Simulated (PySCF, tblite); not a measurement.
**C₆H₁₀BFO: geometry, infrared bands and NMR shifts**

What infrared bands and NMR shifts should C₆H₁₀BFO (`C#C[C@H](C)CCOBF`) show?

The runs use tblite 0.8.0 and PySCF 2.14.0, with density-fitted response routines of our own; the level of theory stands in each step. All values are computed, except where a source is named. Atoms count from 0, in the outputs and in this text.

## 1. Starting geometry

19 atoms, charge 0, multiplicity 1; geometry from: force field or distance geometry start.

Bonds of the start (Å): C0–C1 1.19, C1–C2 1.49, C2–C3 1.52, C2–C4 1.48, C4–C5 1.49, C5–O6 1.41, O6–B7 1.48, B7–F8 1.43, C0–H9 1.07, C2–H10 1.09, C3–H11 1.12, C3–H12 1.07, C3–H13 1.12, C4–H14 1.13, C4–H15 1.11, C5–H16 1.13, C5–H17 1.09, B7–H18 1.16.

## 2. Optimising the geometry with GFN2-xTB

Job settings and geometry (Å):

```
{"job": {"kind": "relax", "xc": "GFN2-xTB", "basis": "xTB"}, "charge": 0, "multiplicity": 1}
C     -3.167000    -1.662700    -0.631900
C     -2.214800    -1.079300    -0.206500
C     -1.024500    -0.377500     0.363700
C     -1.352600     1.108600     0.412900
C      0.117300    -0.580700    -0.560000
C      1.361400     0.094000    -0.109000
O      1.827600    -0.338700     1.145300
B      3.053200     0.459100     1.385300
F      3.005800     1.857700     1.070800
H     -4.028300    -2.167500    -1.023800
H     -0.797100    -0.777800     1.351300
H     -1.251000     1.488800     1.460300
H     -0.727800     1.625700    -0.288700
H     -2.430900     1.179100     0.113400
H     -0.171200    -0.115800    -1.550500
H      0.300900    -1.654300    -0.785100
H      2.187100    -0.227900    -0.808300
H      1.256300     1.175100    -0.090900
H      4.045900     0.003600     1.774800
```

Run with:

```
> OMP_NUM_THREADS=1 python probes_run.py task.json out
```

One launch serves the whole session: the jobs run in the order shown.

The log of the run:

```text
step      E/eV     max force
  0    -760.66257    4.163
  1    -761.18073    2.901
  2    -761.00173    8.931
  3    -761.39583    1.090
  4    -761.43714    0.531
  5    -761.51485    1.086
  6    -761.56345    1.062
  7    -761.66308    0.726
  8    -761.69899    0.626
  9    -761.76326    0.828
 10    -761.81118    0.921
 11    -761.87578    0.838
 12    -761.92434    0.503
 13    -761.95204    0.485
 14    -761.96887    0.526
 15    -761.98443    0.394
 16    -761.99389    0.204
 17    -762.00153    0.217
 18    -762.00798    0.254
 19    -762.01398    0.221
 20    -762.01890    0.155
 21    -762.02300    0.162
 22    -762.02757    0.195
 23    -762.03282    0.201
 24    -762.03751    0.154
 25    -762.04144    0.134
 26    -762.04505    0.163
 27    -762.04860    0.172
 28    -762.05175    0.158
 29    -762.05419    0.123
 30    -762.05617    0.122
 31    -762.05838    0.127
 32    -762.06106    0.141
 33    -762.06384    0.131
 34    -762.06633    0.121
 35    -762.06884    0.129
 36    -762.07183    0.167
 37    -762.07525    0.150
 38    -762.07863    0.148
 39    -762.08211    0.149
 40    -762.08634    0.176
 41    -762.09315    0.306
 42    -762.10167    0.327
 43    -762.11249    0.301
 44    -762.11795    0.315
 45    -762.12362    0.288
 46    -762.12757    0.277
 47    -762.14044    0.290
 48    -762.14594    0.181
 49    -762.15127    0.154
 50    -762.15886    0.183
 51    -762.16294    0.157
 52    -762.16739    0.152
 53    -762.17014    0.135
 54    -762.17229    0.133
 55    -762.17462    0.103
 56    -762.17662    0.093
 57    -762.17806    0.095
 58    -762.17942    0.100
 59    -762.18113    0.104
 60    -762.18284    0.084
 61    -762.18415    0.086
 62    -762.18523    0.107
 63    -762.18638    0.106
 64    -762.18826    0.088
 65    -762.18920    0.073
 66    -762.19024    0.079
 67    -762.19097    0.059
 68    -762.19150    0.056
 69    -762.19192    0.055
 70    -762.19238    0.062
 71    -762.19283    0.052
 72    -762.19324    0.056
 73    -762.19363    0.056
 74    -762.19416    0.052
 75    -762.19474    0.048
 76    -762.19522    0.048
 77    -762.19561    0.053
 78    -762.19601    0.052
 79    -762.19643    0.041
 80    -762.19673    0.032
 81    -762.19689    0.025
 82    -762.19697    0.032
 83    -762.19705    0.026
 84    -762.19714    0.019
 85    -762.19722    0.021
 86    -762.19731    0.038
 87    -762.19742    0.050
 88    -762.19760    0.052
 89    -762.19785    0.064
 90    -762.19815    0.055
 91    -762.19856    0.055
 92    -762.19906    0.068
 93    -762.19965    0.061
 94    -762.20022    0.050
 95    -762.20076    0.051
 96    -762.20125    0.060
 97    -762.20181    0.057
 98    -762.20222    0.087
 99    -762.20268    0.037
100    -762.20294    0.037
101    -762.20310    0.038
102    -762.20333    0.034
103    -762.20356    0.032
104    -762.20384    0.040
105    -762.20414    0.048
106    -762.20445    0.136
107    -762.20495    0.085
108    -762.20562    0.071
109    -762.20448    0.419
110    -762.20693    0.100
111    -762.20777    0.064
112    -762.20851    0.085
113    -762.20927    0.220
114    -762.21033    0.091
115    -762.21118    0.051
116    -762.21150    0.048
117    -762.21210    0.048
118    -762.21261    0.066
119    -762.21342    0.077
120    -762.21445    0.090
121    -762.21422    0.316
122    -762.21652    0.079
123    -762.21742    0.071
124    -762.21965    0.095
125    -762.22052    0.121
126    -762.22228    0.142
127    -762.22386    0.099
128    -762.22377    0.209
129    -762.22481    0.064
130    -762.22504    0.041
131    -762.22554    0.059
132    -762.22571    0.060
133    -762.22609    0.065
134    -762.22634    0.063
135    -762.22670    0.044
136    -762.22712    0.057
137    -762.22752    0.075
138    -762.22785    0.063
139    -762.22820    0.051
140    -762.22858    0.074
141    -762.22903    0.059
142    -762.22946    0.041
143    -762.22971    0.036
144    -762.22984    0.031
145    -762.22999    0.039
146    -762.23006    0.035
147    -762.23010    0.017
148    -762.23014    0.017
149    -762.23020    0.033
150    -762.23028    0.046
151    -762.23036    0.038
152    -762.23043    0.018
153    -762.23048    0.019
154    -762.23053    0.030
155    -762.23060    0.034
156    -762.23066    0.022
157    -762.23071    0.014
158    -762.23073    0.013
159    -762.23075    0.014
160    -762.23077    0.011
161    -762.23078    0.012
162    -762.23079    0.010
```

Relaxation path: (not every step is listed) (the energy doesn't fall at every step)

```csv
step,energy from step 0 (eV),largest force (eV/Å)
0,0.0000,4.1627
1,-0.5182,2.9010
2,-0.3392,8.9307
3,-0.7333,1.0895
4,-0.7746,0.5307
5,-0.8523,1.0863
6,-0.9009,1.0623
7,-1.0005,0.7256
8,-1.0364,0.6260
22,-1.3650,0.1954
36,-1.4093,0.1672
50,-1.4963,0.1833
64,-1.5257,0.0875
78,-1.5334,0.0516
92,-1.5365,0.0678
106,-1.5419,0.1356
120,-1.5519,0.0902
134,-1.5638,0.0631
148,-1.5676,0.0165
157,-1.5681,0.0140
158,-1.5682,0.0131
159,-1.5682,0.0145
160,-1.5682,0.0108
161,-1.5682,0.0120
162,-1.5682,0.0100
```

Close pairs (by a distance rule), those that changed most:

| bond | before (Å) | after (Å) | change (Å) |
| --- | --- | --- | --- |
| O6–B7 | 1.482 | 1.316 | -0.166 |
| B7–F8 | 1.434 | 1.339 | -0.095 |
| C2–C4 | 1.483 | 1.538 | +0.055 |
| C4–C5 | 1.485 | 1.529 | +0.044 |
| C1–C2 | 1.495 | 1.454 | -0.041 |
| C4–H14 | 1.132 | 1.092 | -0.040 |
| C5–H16 | 1.129 | 1.095 | -0.034 |
| C3–H13 | 1.121 | 1.088 | -0.033 |

The final coordinates are the input of the step that follows.

## 3. Harmonic vibrations with GFN2-xTB

Job settings and geometry (Å):

```
{"job": {"kind": "ir", "xc": "GFN2-xTB", "basis": "xTB"}, "charge": 0, "multiplicity": 1}
C     -2.927173    -1.759649    -0.181000
C     -1.959685    -1.088344     0.030152
C     -0.796505    -0.248385     0.264361
C     -1.236193     1.214850     0.371421
C      0.220120    -0.480998    -0.865868
C      1.573694     0.182759    -0.611080
O      2.217722    -0.408238     0.507650
B      2.363882     0.161946     1.685112
F      1.931356     1.408512     1.913073
H     -3.772684    -2.355495    -0.354971
H     -0.340906    -0.555406     1.214836
H     -0.409317     1.844879     0.687340
H     -1.609447     1.570815    -0.587017
H     -2.033206     1.308598     1.105907
H     -0.184057    -0.093382    -1.803201
H      0.379327    -1.555593    -0.980525
H      2.230259     0.017036    -1.471940
H      1.455448     1.259552    -0.457902
H      2.887562    -0.414206     2.556517
```

The log of the run:

```text
mode    cm-1     km/mol
  1      25.2      0.42
  2      54.9      0.45
  3      88.6      0.32
  4     132.2      0.32
  5     174.1      0.36
  6     202.6      4.03
  7     223.5      1.27
  8     274.8      3.76
  9     292.2      6.78
 10     366.5      1.27
 11     439.0      3.07
 12     479.4      3.69
 13     516.8     14.06
 14     584.2     16.84
 15     658.5     17.82
 16     668.2     19.25
 17     754.3    110.19
 18     808.5      2.01
 19     850.6      3.05
 20     928.6      3.13
 21     948.9      7.72
 22    1001.9      8.56
 23    1017.2     13.01
 24    1047.4     15.56
 25    1087.9      0.86
 26    1110.9    119.40
 27    1132.9     37.83
 28    1146.6     43.29
 29    1207.8      5.02
 30    1219.2     19.07
 31    1278.3      7.38
 32    1296.4      0.29
 33    1321.3    112.46
 34    1345.8      7.83
 35    1365.8    321.82
 36    1410.2      3.41
 37    1462.3      1.32
 38    1468.0      5.70
 39    1491.6      2.88
 40    1503.8      4.00
 41    2293.9     12.87
 42    2663.6    133.26
 43    2903.9     29.27
 44    2930.8     31.39
 45    2947.5     20.82
 46    2982.9     41.79
 47    2990.5     26.49
 48    3031.2     39.48
 49    3040.8     26.10
 50    3054.1     20.51
 51    3397.0      3.16
```

Which atoms move in the most intense modes:

```csv
cm⁻¹,km/mol,atoms
754,110.2,"H18 63 %, B7 33 %"
1111,119.4,"B7 24 %, O6 14 %, C5 11 %, F8 11 %"
1147,43.3,"H10 14 %, C2 13 %, C5 12 %, C4 12 %"
1321,112.5,"H17 38 %, C5 17 %, H16 16 %"
1366,321.8,"B7 42 %, O6 31 %, H16 14 %"
2664,133.3,H18 92 %
2983,41.8,"H14 58 %, H15 31 %"
3031,39.5,H12 87 %
```

## 4. NMR shieldings: PBE0/pcSseg-1

Settings changed since step 3:

```diff
@@ -1,2 +1,2 @@
-{"job": {"kind": "ir", "xc": "GFN2-xTB", "basis": "xTB"}, "charge": 0, "multiplicity": 1}
+{"job": {"kind": "nmr", "xc": "PBE0", "basis": "pcSseg-1"}, "charge": 0, "multiplicity": 1}
 C     -2.927173    -1.759649    -0.181000
```

Level: GIAO PBE0/pcSseg-1 NMR shielding, non-relativistic, gas phase.

The log of the run:

```text
coarse grid: 15976 points
cycle   1  E = -433.8839680064  dE =  1.103e+00  |g| = 7.492e-01  |ddm| = 3.907e+00
cycle   2  E = -433.8190727707  dE =  6.490e-02  |g| = 9.931e-01  |ddm| = 1.276e+00
cycle   3  E = -433.9880543509  dE = -1.690e-01  |g| = 1.131e-01  |ddm| = 6.673e-01
cycle   4  E = -433.9902643569  dE = -2.210e-03  |g| = 4.287e-02  |ddm| = 1.060e-01
cycle   5  E = -433.9905620394  dE = -2.977e-04  |g| = 1.407e-02  |ddm| = 3.404e-02
cycle   6  E = -433.9905934363  dE = -3.140e-05  |g| = 3.087e-03  |ddm| = 1.208e-02
cycle   7  E = -433.9905951778  dE = -1.741e-06  |g| = 7.847e-04  |ddm| = 2.629e-03
final grid: 154992 points
cycle   8  E = -434.0617695510  dE = -7.321e-05  |g| = 1.153e-02  |ddm| = 6.032e-02
cycle   9  E = -434.0617478305  dE =  2.172e-05  |g| = 1.615e-02  |ddm| = 1.863e-02
cycle  10  E = -434.0617960113  dE = -4.818e-05  |g| = 1.895e-03  |ddm| = 1.031e-02
cycle  11  E = -434.0617967402  dE = -7.289e-07  |g| = 3.708e-04  |ddm| = 1.583e-03
cycle  12  E = -434.0617967617  dE = -2.149e-08  |g| = 1.811e-04  |ddm| = 4.566e-04
cycle  13  E = -434.0617967677  dE = -5.950e-09  |g| = 8.713e-05  |ddm| = 1.858e-04
cycle  14  E = -434.0617967695  dE = -1.844e-09  |g| = 1.707e-05  |ddm| = 7.426e-05
cycle  15  E = -434.0617967696  dE = -6.207e-11  |g| = 3.485e-06  |ddm| = 1.568e-05
converged SCF energy = -434.0617967696

GIAO shielding tensors (ppm)
atom      isotropic    diamagn.    paramagn.     s11        s22        s33       span
  0 C      111.877     258.422    -146.545     39.991     46.396    249.245    209.253
  1 C       92.910     259.985    -167.075    -16.783     -3.729    299.242    316.026
  2 C      164.585     244.982     -80.398    152.881    166.925    173.948     21.067
  3 C      166.389     247.339     -80.950    152.280    160.312    186.575     34.295
  4 C      144.246     248.618    -104.373    132.507    142.560    157.671     25.164
  5 C      123.955     246.007    -122.052     87.579    119.948    164.338     76.759
  6 O      187.973     394.565    -206.592     59.269    192.893    311.755    252.487
  7 B       78.291     194.123    -115.832     57.461     86.669     90.743     33.282
  8 F      262.401     472.036    -209.635     85.840    280.446    420.918    335.078
  9 H       30.216      34.501      -4.285     24.947     24.970     40.732     15.785
 10 H       29.363      31.079      -1.716     24.674     29.586     33.829      9.155
 11 H       30.049      31.016      -0.967     24.444     29.612     36.091     11.648
 12 H       30.919      30.097       0.821     27.650     28.549     36.556      8.906
 13 H       30.240      29.125       1.116     26.085     27.905     36.732     10.647
 14 H       30.362      31.540      -1.178     26.663     29.478     34.946      8.283
 15 H       29.380      30.924      -1.544     24.566     29.239     34.335      9.768
 16 H       27.631      28.325      -0.694     22.203     27.243     33.447     11.244
 17 H       27.025      31.434      -4.409     24.086     27.637     29.351      5.265
 18 H       27.615      28.397      -0.781     24.451     26.246     32.150      7.699
```

Wall time 2.3 min (1 thread of Intel Xeon at 2.50GHz, shared host); peak memory 0.9 GiB.

Shifts follow as δ = σ(reference) − σ, with reference shieldings (ppm) from runs at the same level and on the same kind of geometry: ¹H TMS 31.72, ¹³C TMS 186.9, ¹⁹F CFCl3 170.9, ¹⁷O H2O 336.1, ¹¹B BF3·OEt2 100.1. The references are single molecules in the gas phase, so shifts against H2O, NH3, PH3, H3PO4 or CFCl3 are not on the usual liquid scales and can be off by tens of ppm. Atoms listed in one row are averaged.

```
        atoms                           environment  σ (ppm)  δ (ppm)  δ scaled to CDCl3
           C1                         alkyne carbon     92.9     94.0               89.8
           C0                terminal alkyne carbon    111.9     75.0               71.3
           C5                   sp3 CH2 bonded to O    124.0     63.0               59.5
           C4                               sp3 CH2    144.2     42.7               39.7
           C2                    propargylic sp3 CH    164.6     22.3               19.9
           C3                         methyl carbon    166.4     20.5               18.1
          H17    hydrogen on an sp3 CH2 bonded to O    27.02     4.69               4.53
          H18    hydrogen on a boron bonded to F, O    27.62     4.10                  –
          H16    hydrogen on an sp3 CH2 bonded to O    27.63     4.09               3.96
          H10      hydrogen on a propargylic sp3 CH    29.36     2.35               2.32
          H15                hydrogen on an sp3 CH2    29.38     2.34               2.31
           H9  hydrogen on a terminal alkyne carbon    30.22     1.50               1.52
          H14                hydrogen on an sp3 CH2    30.36     1.35               1.38
H11, H12, H13           hydrogen on a methyl carbon    30.40     1.31               1.34
           O6                 oxygen bonded to C, B    188.0    148.1                  –
           B7               boron bonded to F, O, H     78.3     21.8                  –
           F8                  fluorine bonded to B    262.4    -91.5                  –
```

The scaled column applies a straight-line fit of computed shieldings to shifts measured in CDCl3, and one for carbons that bear F (root-mean-square error 0.16 ppm for H, 1.9 ppm for C).

Charges from the same density, by scheme (e):

| atoms | Mulliken | IAO | Hirshfeld | ESP fit |
| --- | --- | --- | --- | --- |
| C0 | -0.42 | -0.26 | -0.13 | -0.35 |
| C1 | 0.32 | -0.02 | -0.03 | -0.26 |
| C2 | -0.36 | -0.11 | -0.01 | 0.64 |
| C3 | -0.21 | -0.41 | -0.11 | -0.63 |
| C4 | -0.19 | -0.26 | -0.07 | -0.53 |
| C5 | 0.08 | -0.05 | 0.02 | 0.25 |
| O6 | -0.49 | -0.38 | -0.16 | -0.49 |
| B7 | 0.56 | 0.47 | 0.25 | 0.63 |
| F8 | -0.33 | -0.34 | -0.14 | -0.31 |

Mayer bond orders: C0–C1 2.51, C1–C2 1.04, C2–C3 1.02, C2–C4 1.00, C4–C5 1.06, C5–O6 0.85, O6–B7 1.26, B7–F8 1.03.

The fields below are evaluated on a grid from the run's orbitals.

Frontier orbitals at PBE0/pcSseg-1, with the share of their density that lies nearest to each atom:

```csv
orbital,energy (eV),lies on
HOMO,-7.81,"C0, C1 about 39 % each"
LUMO,0.45,B7 40 %; H18 17 %; O6 13 %
```

ELF in a plane through or near 5 of the atoms.

Ten even steps from '0' (0.00) to '9' (1.00):
```
0000000000000000000000000000
0000000000000000000000000000
0000000000000000000000000000
0000000000000000000000000000
0000000111000002540000000000
0000000455300002540000000000
0000001688500000100000000000
0000001577500221001332000000
0000001334300997346764200000
0000012130310998665876530000
0000012348840475641647996000
0000000366860011367719998000
0000000269950130047768995000
0000000268720684014543430000
0000000012200898001210000000
0000000000000585000000000000
0000000000000000000000000000
0000000000000000000000000000
0000000000000000000000000000
0000000000000000000000000000
```
The map spans 13.7 Å across and 9.6 Å up, centred on the molecule. Atoms in the plane (x, y in Å): C0 (3.3, -0.5), C1 (2.1, -0.2), B7 (-2.6, 0.3), H9 (4.3, -0.7), H10 (0.2, 0.4).

log10 of the density (e/Å³) in the same plane.

Ten even steps from ' ' (-4.0) to '@' (1.6):
```
                                                        
                                                        
                              ......                    
              ......      ....::::::..                  
            ::--====--::..::::------::..                
          ..--++++++==--::::--======--::..              
        ..::==**####**==----========------::::..        
        ..--==**####**==--==++++++========----::..      
        ::--==**####**====**************++++==--::      
      ..::--++**%%##**++==**####**######****++==--..    
        ::--==****####++++++******######@@##**++==..    
        ..--==++**%%%%**++++++++****####%%####++==::    
          ::--++**####++==++++++==++++********==--..    
          ..::==++****++==++++++======++++++==--::..    
            ..::--====----==++==------------::::..      
              ....::::::::--==----::::::::::..          
                        ..::::::..                      
                            ..                          
                                                        
                                                        
```
The map spans 13.7 Å across and 9.6 Å up, centred on the molecule. Atoms in the plane (x, y in Å): C0 (3.3, -0.5), C1 (2.1, -0.2), B7 (-2.6, 0.3), H9 (4.3, -0.7), H10 (0.2, 0.4).

On the surface of density 0.002 e/bohr³ the electrostatic potential runs from -0.87 V near O6 to 1.36 V near H9.

## 5. Outcome

```
                                                              quantity                                               value
                             strongest single infrared mode (GFN2-xTB)                               1366 cm⁻¹, 322 km/mol
                                          zero-point energy (GFN2-xTB)                                       93.8 kcal/mol
                                ¹³C shifts against TMS (PBE0/pcSseg-1)              94.0, 75.0, 63.0, 42.7, 22.3, 20.5 ppm
¹H shifts against TMS (PBE0/pcSseg-1, means over atoms taken as alike)  4.69, 4.10, 4.09, 2.35, 2.34, 1.50, 1.35, 1.31 ppm
                                ¹⁷O shifts against H2O (PBE0/pcSseg-1)                                           148.1 ppm
                           ¹¹B shifts against BF3·OEt2 (PBE0/pcSseg-1)                                            21.8 ppm
                              ¹⁹F shifts against CFCl3 (PBE0/pcSseg-1)                                           -91.5 ppm
                                 surface potential, least and greatest                                  -0.87 V and 1.36 V
```

**Reading.** The optimisation took 162 steps and gained 1.568 eV; among the close pairs (by a distance rule), O6–B7 changed most, from 1.482 to 1.316 Å. All 51 modes are real, so the xTB geometry is a minimum. The strongest single mode, at 1366 cm⁻¹, moves mainly B7 and O6. GFN2-xTB is a fitted tight-binding method: band positions and strengths are rough. Its intensities can rank the bands wrongly. At PBE0/pcSseg-1: Shielding is most anisotropic at F8 (span 335 ppm, paramagnetic term -210 ppm).
